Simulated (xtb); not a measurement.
**singlet [SnOF3]− at GFN1-xTB**

Aim: a geometry optimisation of singlet [SnOF3]−. 

The results are computed with xtb 6.7.1.

4 further runs of the same task are left out: 4 set aside as unsound or not needed.

### Step 1. The molecule

[SnOF3]− has 5 atoms, charge -1, and is taken as a singlet. SMILES of the parent species: `[O][Sn]([F])([F])[F]`. Geometry: optimised at GFN2-xTB. The run starts from this shape.

Bond lengths: O1–Sn2 1.789 Å, Sn2–F3 1.927 Å, Sn2–F4 1.926 Å, Sn2–F5 1.926 Å. Angles: O1–Sn2–F3 115.5°, O1–Sn2–F4 115.6°, O1–Sn2–F5 115.5°, F3–Sn2–F4 102.8°, F3–Sn2–F5 102.8°, F4–Sn2–F5 102.8°.

### Step 2. A structure relaxation at GFN1-xTB

File geo.gen:

```
5 C
 O Sn F
   1  1     -0.99982700     -0.01044800      1.63522600
   2  2     -0.06410900     -0.01423400      0.11094900
   3  3      1.57230600     -1.03144400      0.14602100
   4  3     -0.97953900     -0.73083400     -1.42468400
   5  3      0.52116900      1.71336000     -0.50881100
```

Started as:

```console
xtb geo.gen -c -1 --opt sloppy --gfn 1 > out.txt
```

Standard output:

```text
* xtb version 6.7.1
[...]
          :  # basis functions                  26          :
[...]
          :  # electrons                        32          :
[...]
          :  Hamiltonian                  GFN1-xTB          :
[...]
          :  net charge                         -1          :
          :  unpaired electrons                  0          :
[...]
   *** convergence criteria satisfied after 9 iterations ***
[...]
   *** GEOMETRY OPTIMIZATION CONVERGED AFTER 3 ITERATIONS ***
[...]
   *** convergence criteria satisfied after 3 iterations ***
[...]
         ::                     SUMMARY                     ::
         :::::::::::::::::::::::::::::::::::::::::::::::::::::
         :: total energy             -22.896553689866 Eh    ::
         :: gradient norm              0.001338066602 Eh/a0 ::
         :: HOMO-LUMO gap              4.041449097515 eV    ::
         ::.................................................::
         :: SCC energy               -22.911493051050 Eh    ::
         :: -> electrostatic           0.205025868154 Eh    ::
         :: repulsion energy           0.015969163986 Eh    ::
         :: dispersion energy         -0.001029802802 Eh    ::
         :: halogen bond corr.         0.000000000000 Eh    ::
         :: add. restraining           0.000000000000 Eh    ::
         :: total charge              -1.000000000000 e     ::
         :::::::::::::::::::::::::::::::::::::::::::::::::::::
[...]
        16        2.0000           -0.3108443              -8.4585 (HOMO)
        17                         -0.1623238              -4.4171 (LUMO)
[...]
     #   Z sym  total        # sym  WBO       # sym  WBO       # sym  WBO
 ---------------------------------------------------------------------------
     1   8 O    1.832 --     2 Sn   1.184     4 F    0.216     5 F    0.216
                             3 F    0.216
     2  50 Sn   3.088 --     1 O    1.184     4 F    0.635     5 F    0.635
                             3 F    0.635
     3   9 F    1.035 --     2 Sn   0.635     1 O    0.216
     4   9 F    1.035 --     2 Sn   0.635     1 O    0.216
     5   9 F    1.035 --     2 Sn   0.635     1 O    0.216
 ---------------------------------------------------------------------------
[...]
          | TOTAL ENERGY              -22.896553689866 Eh   |
          | GRADIENT NORM               0.001338066602 Eh/α |
          | HOMO-LUMO GAP               4.041449097515 eV   |
           -------------------------------------------------
[...]
```

Standard error:

```text
normal termination of xtb
```

Wall time 0.039 s (1 thread of Intel Xeon Platinum 8559C (Emerald Rapids), shared host).

The path in brief:

| step | energy from the first frame kept (eV) |
| --- | --- |
| 0 | 0.0000 |
| 1 | -0.0179 |
| 2 | -0.0191 |

After the run. Bond lengths: O1–Sn2 1.795 Å, Sn2–F3 1.941 Å, Sn2–F4 1.940 Å, Sn2–F5 1.940 Å. Angles: O1–Sn2–F3 118.5°, O1–Sn2–F4 118.5°, O1–Sn2–F5 118.5°, F3–Sn2–F4 99.1°, F3–Sn2–F5 99.1°, F4–Sn2–F5 99.1°.

### Step 3. Results

Level: GFN1-xTB.

| quantity | value |
| --- | --- |
| total energy at the end | -22.89655 Eh |
| HOMO energy | -8.46 eV |
| LUMO energy | -4.42 eV |
| HOMO–LUMO gap | 4.04 eV |
| dispersion energy | -2.70 kJ/mol |

What this shows: At the final geometry: Bond lengths: O1–Sn2 1.795 Å, Sn2–F3 1.941 Å, Sn2–F4 1.940 Å, Sn2–F5 1.940 Å. Angles: O1–Sn2–F3 118.5°, O1–Sn2–F4 118.5°, O1–Sn2–F5 118.5°, F3–Sn2–F4 99.1°, F3–Sn2–F5 99.1°, F4–Sn2–F5 99.1°. The optimisation took 3 steps and changed the energy by -0.019 eV. Mulliken charges run from -0.55 on O1 to +0.66 on Sn2.
